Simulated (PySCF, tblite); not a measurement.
# C6H12BrGa: geometry, infrared bands and NMR shifts

Wanted: the infrared bands and NMR shifts of C6H12BrGa (`C=C[CH2][Ga]([Br])[CH](C)C`), by calculation.

Computed with tblite 0.8.0 and PySCF 2.14.0, with density-fitted response routines of our own, on a single molecule in the gas phase. Atoms are numbered from 0 throughout.

**1. Starting geometry**

20 atoms, charge 0, multiplicity 1; geometry from: force field or distance geometry start.

Bonds of the start (Å): C0–C1 1.32, C1–C2 1.47, C2–Ga3 2.01, Ga3–Br4 2.62, Ga3–C5 1.97, C5–C6 1.51, C5–C7 1.52, C0–H8 1.09, C0–H9 1.09, C1–H10 1.11, C2–H11 1.12, C2–H12 1.08, C5–H13 1.13, C6–H14 1.12, C6–H15 1.10, C6–H16 1.12, C7–H17 1.10, C7–H18 1.13, C7–H19 1.12.

**2. Geometry optimisation with GFN2-xTB**

The job: settings as JSON, then the geometry in Å.

```
{"job": {"kind": "relax", "xc": "GFN2-xTB", "basis": "xTB"}, "charge": 0, "multiplicity": 1}
C      3.920000    -0.502400    -0.597900
C      2.967600     0.319000    -0.189300
C      1.542700     0.209600    -0.535900
Ga     0.135700    -0.032700     0.875100
Br     0.890600    -1.562600     2.864300
C     -1.590400     0.482600     0.082600
C     -2.385200    -0.382100    -0.870900
C     -2.511600     1.058000     1.151500
H      3.735400    -1.346400    -1.256800
H      4.930500    -0.304700    -0.244900
H      3.236400     1.147800     0.490400
H      1.164200     1.218200    -0.833800
H      1.310200    -0.559100    -1.262900
H     -1.300300     1.377300    -0.539000
H     -3.460900    -0.215600    -0.610300
H     -2.257300    -0.005500    -1.897800
H     -2.107200    -1.460900    -0.771400
H     -1.920000     1.363900     2.029900
H     -3.018800     1.947300     0.670900
H     -3.286900     0.309500     1.442900
```

Started as:

```console
$ OMP_NUM_THREADS=1 python probes_run.py task.json out
```

One launch serves the whole session: the jobs run in the order shown.

The program printed:

```text
step      E/eV     max force
  0    -658.70852    3.113
  1    -659.00905    2.323
  2    -659.28555    1.077
  3    -659.35373    0.872
  4    -659.40451    0.750
  5    -659.44330    0.657
  6    -659.47294    0.517
  7    -659.50451    0.724
  8    -659.53264    0.629
  9    -659.54989    0.308
 10    -659.55991    0.242
 11    -659.56980    0.323
 12    -659.58254    0.466
 13    -659.59594    0.403
 14    -659.60725    0.265
 15    -659.61687    0.243
 16    -659.62589    0.277
 17    -659.63418    0.276
 18    -659.64149    0.202
 19    -659.64851    0.194
 20    -659.65675    0.227
 21    -659.66641    0.277
 22    -659.67672    0.226
 23    -659.68867    0.282
 24    -659.70384    0.323
 25    -659.72408    0.453
 26    -659.75080    0.498
 27    -659.78125    0.384
 28    -659.80923    0.353
 29    -659.83297    0.315
 30    -659.85532    0.363
 31    -659.82286    0.931
 32    -659.88223    0.349
 33    -659.88993    0.259
 34    -659.90411    0.231
 35    -659.90907    0.233
 36    -659.92366    0.235
 37    -659.92923    0.180
 38    -659.93561    0.204
 39    -659.94205    0.221
 40    -659.95004    0.190
 41    -659.95588    0.155
 42    -659.95951    0.129
 43    -659.96192    0.098
 44    -659.96393    0.099
 45    -659.96563    0.124
 46    -659.96714    0.094
 47    -659.96836    0.069
 48    -659.96940    0.076
 49    -659.97061    0.079
 50    -659.97191    0.089
 51    -659.97306    0.067
 52    -659.97412    0.077
 53    -659.97527    0.075
 54    -659.97663    0.107
 55    -659.97801    0.098
 56    -659.97924    0.083
 57    -659.98047    0.084
 58    -659.98192    0.092
 59    -659.98349    0.111
 60    -659.98474    0.075
 61    -659.98563    0.068
 62    -659.98652    0.074
 63    -659.98793    0.111
 64    -659.99015    0.147
 65    -659.99274    0.121
 66    -659.99485    0.106
 67    -659.99631    0.095
 68    -659.99758    0.097
 69    -659.99886    0.100
 70    -659.99988    0.092
 71    -660.00058    0.053
 72    -660.00117    0.053
 73    -660.00209    0.054
 74    -660.00278    0.053
 75    -660.00336    0.051
 76    -660.00372    0.040
 77    -660.00409    0.046
 78    -660.00455    0.052
 79    -660.00507    0.055
 80    -660.00559    0.047
 81    -660.00617    0.063
 82    -660.00698    0.069
 83    -660.00811    0.081
 84    -660.00941    0.085
 85    -660.01056    0.071
 86    -660.01143    0.070
 87    -660.01217    0.078
 88    -660.01299    0.071
 89    -660.01395    0.087
 90    -660.01503    0.087
 91    -660.01569    0.060
 92    -660.01605    0.026
 93    -660.01620    0.022
 94    -660.01630    0.027
 95    -660.01639    0.025
 96    -660.01652    0.030
 97    -660.01664    0.024
 98    -660.01675    0.022
 99    -660.01686    0.022
100    -660.01697    0.035
101    -660.01709    0.045
102    -660.01722    0.036
103    -660.01735    0.028
104    -660.01746    0.018
105    -660.01754    0.020
106    -660.01760    0.021
107    -660.01768    0.022
108    -660.01779    0.023
109    -660.01790    0.019
110    -660.01800    0.021
111    -660.01807    0.020
112    -660.01815    0.018
113    -660.01823    0.016
114    -660.01831    0.017
115    -660.01838    0.017
116    -660.01844    0.016
117    -660.01851    0.017
118    -660.01860    0.018
119    -660.01868    0.020
120    -660.01876    0.020
121    -660.01887    0.028
122    -660.01900    0.040
123    -660.01915    0.038
124    -660.01930    0.026
125    -660.01942    0.026
126    -660.01952    0.023
127    -660.01959    0.026
128    -660.01965    0.017
129    -660.01971    0.017
130    -660.01978    0.019
131    -660.01986    0.023
132    -660.01995    0.022
133    -660.02002    0.016
134    -660.02009    0.017
135    -660.02017    0.021
136    -660.02025    0.022
137    -660.02033    0.018
138    -660.02041    0.017
139    -660.02048    0.016
140    -660.02055    0.020
141    -660.02060    0.018
142    -660.02063    0.009
```

Along the way: (not every step is listed)

| step | energy from step 0 (eV) | largest force (eV/Å) |
| --- | --- | --- |
| 0 | 0.0000 | 3.1130 |
| 1 | -0.3005 | 2.3228 |
| 2 | -0.5770 | 1.0769 |
| 3 | -0.6452 | 0.8723 |
| 4 | -0.6960 | 0.7503 |
| 5 | -0.7348 | 0.6574 |
| 6 | -0.7644 | 0.5170 |
| 7 | -0.7960 | 0.7241 |
| 8 | -0.8241 | 0.6292 |
| 20 | -0.9482 | 0.2273 |
| 32 | -1.1737 | 0.3486 |
| 44 | -1.2554 | 0.0994 |
| 56 | -1.2707 | 0.0826 |
| 68 | -1.2891 | 0.0975 |
| 80 | -1.2971 | 0.0474 |
| 92 | -1.3075 | 0.0257 |
| 104 | -1.3089 | 0.0180 |
| 116 | -1.3099 | 0.0164 |
| 128 | -1.3111 | 0.0168 |
| 137 | -1.3118 | 0.0181 |
| 138 | -1.3119 | 0.0173 |
| 139 | -1.3120 | 0.0158 |
| 140 | -1.3120 | 0.0203 |
| 141 | -1.3121 | 0.0176 |
| 142 | -1.3121 | 0.0093 |

Close pairs (by a distance rule), those that changed most:

| bond | before (Å) | after (Å) | change (Å) |
| --- | --- | --- | --- |
| Ga3–Br4 | 2.621 | 2.322 | -0.298 |
| Ga3–C5 | 1.968 | 2.113 | +0.145 |
| C2–Ga3 | 2.007 | 2.111 | +0.103 |
| C7–H18 | 1.131 | 1.091 | -0.040 |
| C5–H13 | 1.127 | 1.097 | -0.030 |
| C6–H14 | 1.119 | 1.091 | -0.028 |
| C6–H16 | 1.118 | 1.093 | -0.025 |
| C2–H11 | 1.118 | 1.094 | -0.024 |

The final coordinates are the input of the step that follows.

**3. Vibrational analysis with GFN2-xTB**

The job: settings as JSON, then the geometry in Å.

```
{"job": {"kind": "ir", "xc": "GFN2-xTB", "basis": "xTB"}, "charge": 0, "multiplicity": 1}
C      3.743414    -0.784118    -0.118729
C      3.109182     0.380455    -0.187648
C      1.905028     0.622203    -1.010810
Ga     0.201269     0.190817     0.157945
Br     0.613488    -1.294853     1.894296
C     -1.838149     0.716621    -0.008979
C     -2.559521    -0.383055    -0.789725
C     -2.438242     0.887116     1.383812
H      3.424194    -1.636134    -0.699684
H      4.610053    -0.922992     0.503506
H      3.453737     1.216463     0.413009
H      1.834087     1.656248    -1.359506
H      1.865062    -0.051148    -1.873665
H     -1.920606     1.661092    -0.561837
H     -3.622476    -0.153172    -0.880946
H     -2.143157    -0.484744    -1.795515
H     -2.464387    -1.343880    -0.277423
H     -1.973238     1.725300     1.908769
H     -3.510839     1.075954     1.317724
H     -2.294047    -0.016755     1.982369
```

The program printed:

```text
mode    cm-1     km/mol
  1      -8.8      0.47
  2      17.2      0.02
  3      54.1      0.40
  4      63.1      1.95
  5      73.5      3.11
  6      97.1      3.42
  7     162.7      3.01
  8     194.8      9.04
  9     226.4     12.25
 10     235.4      0.64
 11     249.6      3.11
 12     274.8     14.62
 13     379.1      3.28
 14     390.5     42.08
 15     420.1     15.40
 16     455.5     26.56
 17     642.8     14.70
 18     655.4     28.77
 19     870.0     18.69
 20     907.0      1.05
 21     933.3      3.52
 22     942.0      8.31
 23     971.8      8.48
 24     980.0      2.04
 25     998.6      7.96
 26    1007.3     22.37
 27    1055.5     21.14
 28    1113.2      0.04
 29    1148.3     41.97
 30    1164.6      8.55
 31    1195.5     77.76
 32    1289.0      2.48
 33    1290.1      0.68
 34    1396.2      0.92
 35    1403.1      5.77
 36    1414.4      0.45
 37    1431.1      2.48
 38    1474.4      1.42
 39    1486.6      2.77
 40    1491.1      3.53
 41    1499.1      9.54
 42    1667.5     14.36
 43    2875.0     54.14
 44    2907.8     20.28
 45    2922.5     27.81
 46    2959.9     15.72
 47    2961.9     38.26
 48    2965.3     52.93
 49    2970.1     21.14
 50    2983.4     20.17
 51    2987.3     89.16
 52    3017.8     33.05
 53    3082.4     22.50
 54    3132.5     22.38
```

Which atoms move in the most intense modes:

| cm⁻¹ | km/mol | atoms |
| --- | --- | --- |
| 390 | 42.1 | C2 31 %, Ga3 14 % |
| 1148 | 42.0 | C5 30 %, C7 11 %, C6 11 %, H15 10 % |
| 1196 | 77.8 | H13 35 %, C5 19 % |
| 2875 | 54.1 | H13 93 % |
| 2962 | 38.3 | H15 45 %, H19 42 % |
| 2965 | 52.9 | H16 70 % |
| 2987 | 89.2 | H18 74 %, H14 14 % |
| 3018 | 33.0 | H10 92 % |

**4. Shielding tensors: PBE0/pcSseg-1**

Same as in step 3 but for these lines:

```diff
@@ -1,2 +1,2 @@
-{"job": {"kind": "ir", "xc": "GFN2-xTB", "basis": "xTB"}, "charge": 0, "multiplicity": 1}
+{"job": {"kind": "nmr", "xc": "PBE0", "basis": "pcSseg-1"}, "charge": 0, "multiplicity": 1}
 C      3.743414    -0.784118    -0.118729
```

Method: GIAO PBE0/pcSseg-1 NMR shielding, non-relativistic, gas phase.

The program printed:

```text
coarse grid: 75496 points
cycle   1  E = -4733.4057942883  dE = -1.263e+00  |g| = 1.262e+00  |ddm| = 4.061e+00
cycle   2  E = -4733.3097468255  dE =  9.605e-02  |g| = 1.354e+00  |ddm| = 1.641e+00
cycle   3  E = -4733.5492659935  dE = -2.395e-01  |g| = 2.221e-01  |ddm| = 1.142e+00
cycle   4  E = -4733.5550083029  dE = -5.742e-03  |g| = 5.720e-02  |ddm| = 1.826e-01
cycle   5  E = -4733.5554907293  dE = -4.824e-04  |g| = 2.251e-02  |ddm| = 6.202e-02
cycle   6  E = -4733.5556247066  dE = -1.340e-04  |g| = 4.918e-03  |ddm| = 2.231e-02
cycle   7  E = -4733.5556302102  dE = -5.504e-06  |g| = 1.177e-03  |ddm| = 4.916e-03
final grid: 158080 points
cycle   8  E = -4733.5556248876  dE =  6.898e-08  |g| = 1.537e-03  |ddm| = 3.291e-03
cycle   9  E = -4733.5556244868  dE =  4.008e-07  |g| = 2.088e-03  |ddm| = 3.093e-03
cycle  10  E = -4733.5556254275  dE = -9.407e-07  |g| = 2.174e-04  |ddm| = 1.691e-03
cycle  11  E = -4733.5556254400  dE = -1.249e-08  |g| = 3.951e-05  |ddm| = 2.115e-04
cycle  12  E = -4733.5556254403  dE = -2.929e-10  |g| = 9.099e-06  |ddm| = 3.577e-05
converged SCF energy = -4733.5556254403

GIAO shielding tensors (ppm)
atom      isotropic    diamagn.    paramagn.     s11        s22        s33       span
  0 C       64.288     252.681    -188.393    -50.355     83.921    159.297    209.652
  1 C       44.928     256.257    -211.329    -77.607     47.423    164.969    242.576
  2 C      147.052     254.406    -107.354    123.185    148.574    169.397     46.213
  3 Ga    1216.830    2640.913   -1424.084   1096.525   1221.979   1331.985    235.459
  4 Br    2534.398    3128.683    -594.285   1854.613   2618.769   3129.811   1275.198
  5 C      144.771     251.316    -106.546    123.617    142.747    167.949     44.333
  6 C      165.825     248.488     -82.663    152.135    159.418    185.921     33.786
  7 C      163.153     246.957     -83.803    147.752    158.769    182.939     35.187
  8 H       26.391      31.789      -5.398     21.497     26.287     31.389      9.892
  9 H       26.265      27.508      -1.243     22.533     26.138     30.125      7.591
 10 H       25.565      29.920      -4.355     22.524     26.168     28.004      5.480
 11 H       29.164      32.125      -2.961     24.817     28.157     34.517      9.700
 12 H       29.252      32.980      -3.728     25.373     27.931     34.452      9.079
 13 H       29.591      33.569      -3.978     26.974     27.396     34.402      7.428
 14 H       30.402      29.345       1.057     26.190     27.069     37.947     11.757
 15 H       30.170      31.388      -1.218     25.029     28.703     36.779     11.751
 16 H       30.273      31.278      -1.005     25.360     30.934     34.525      9.165
 17 H       30.138      30.212      -0.074     25.690     28.088     36.637     10.946
 18 H       30.474      28.805       1.669     25.976     27.482     37.965     11.989
 19 H       29.648      30.556      -0.908     23.879     31.610     33.457      9.577
```

It took 1.9 min on 1 thread of Arm Neoverse N1, shared host; peak memory 1.1 GiB.

The references, computed at this level on geometries of the same kind, shield at (ppm): 1H TMS 31.72, 13C TMS 186.9, 79Br HBr 2622. Their shielding less the atom's gives the shift. The references are single molecules in the gas phase. Atoms listed in one row are averaged.

| atoms | environment | σ (ppm) | δ (ppm) |
| --- | --- | --- | --- |
| C1 | alkene CH | 44.9 | 142.0 |
| C0 | terminal =CH2 carbon | 64.3 | 122.6 |
| C5 | sp3 CH bonded to Ga | 144.8 | 42.2 |
| C2 | allylic sp3 CH2 bonded to Ga | 147.1 | 39.9 |
| C6, C7 | methyl carbon | 164.5 | 22.4 |
| H10 | hydrogen on an alkene CH | 25.57 | 6.15 |
| H9 | hydrogen on a terminal =CH2 carbon | 26.27 | 5.45 |
| H8 | hydrogen on a terminal =CH2 carbon | 26.39 | 5.33 |
| H11, H12 | hydrogen on an allylic sp3 CH2 bonded to Ga | 29.21 | 2.51 |
| H13 | hydrogen on an sp3 CH bonded to Ga | 29.59 | 2.13 |
| H14, H15, H16, H17, H18, H19 | hydrogen on a methyl carbon | 30.18 | 1.53 |
| Ga3 | Ga bonded to 2 C, Br | 1217 | – |
| Br4 | bromine bonded to Ga | 2534 | 88 |

The run also stored atomic charges by several schemes (e):

| atoms | Mulliken | IAO | Hirshfeld | ESP fit |
| --- | --- | --- | --- | --- |
| C0 | -0.15 | -0.33 | -0.12 | -0.67 |
| C1 | -0.23 | -0.12 | -0.06 | 0.09 |
| C2 | -0.51 | -0.50 | -0.17 | -0.46 |
| Ga3 | 0.97 | 0.66 | 0.46 | 0.51 |
| Br4 | -0.44 | -0.27 | -0.20 | -0.25 |
| C5 | -0.64 | -0.32 | -0.11 | 0.11 |
| C6, C7 | -0.23 | -0.41 | -0.13 | -0.31 |

Mayer bond orders: C0–C1 1.95, C1–C2 1.05, C2–Ga3 0.81, Ga3–Br4 0.86, Ga3–C5 0.79, C5–C6 1.02, C5–C7 1.01.

**5. Summary of results**

```
                                                               quantity                                   value
                              strongest single infrared mode (GFN2-xTB)                    2987 cm⁻¹, 89 km/mol
                                           zero-point energy (GFN2-xTB)                           99.3 kcal/mol
13C shifts against TMS (PBE0/pcSseg-1, means over atoms taken as alike)      142.0, 122.6, 42.2, 39.9, 22.4 ppm
 1H shifts against TMS (PBE0/pcSseg-1, means over atoms taken as alike)  6.15, 5.45, 5.33, 2.51, 2.13, 1.53 ppm
                                79Br shifts against HBr (PBE0/pcSseg-1)                                  88 ppm
                                       shieldings of Ga (PBE0/pcSseg-1)                          Ga3 1216.8 ppm
```

**Reading.** Over 142 steps the energy fell by 1.312 eV; of the close pairs, Ga3–Br4 changed most, 2.621 to 2.322 Å. The lowest mode is slightly imaginary (9i cm⁻¹), a soft motion within the noise of the Hessian, so the minimum is not strictly shown. GFN2-xTB is a fitted tight-binding method: band positions and strengths are rough. Its intensities can rank the bands wrongly. C1 (alkene CH) lies farthest downfield among carbon, at 142.0 ppm; an sp2 carbon of a C=C bond. The most deshielded hydrogen is H10 (hydrogen on an alkene CH), at 6.15 ppm: attached to an sp2 carbon and in the plane of the double bond. At PBE0/pcSseg-1: Shielding is most anisotropic at Br4 (span 1275 ppm, paramagnetic term -594 ppm). Spin-orbit coupling is left out, which matters for shieldings and couplings at and beside the heavy atoms.
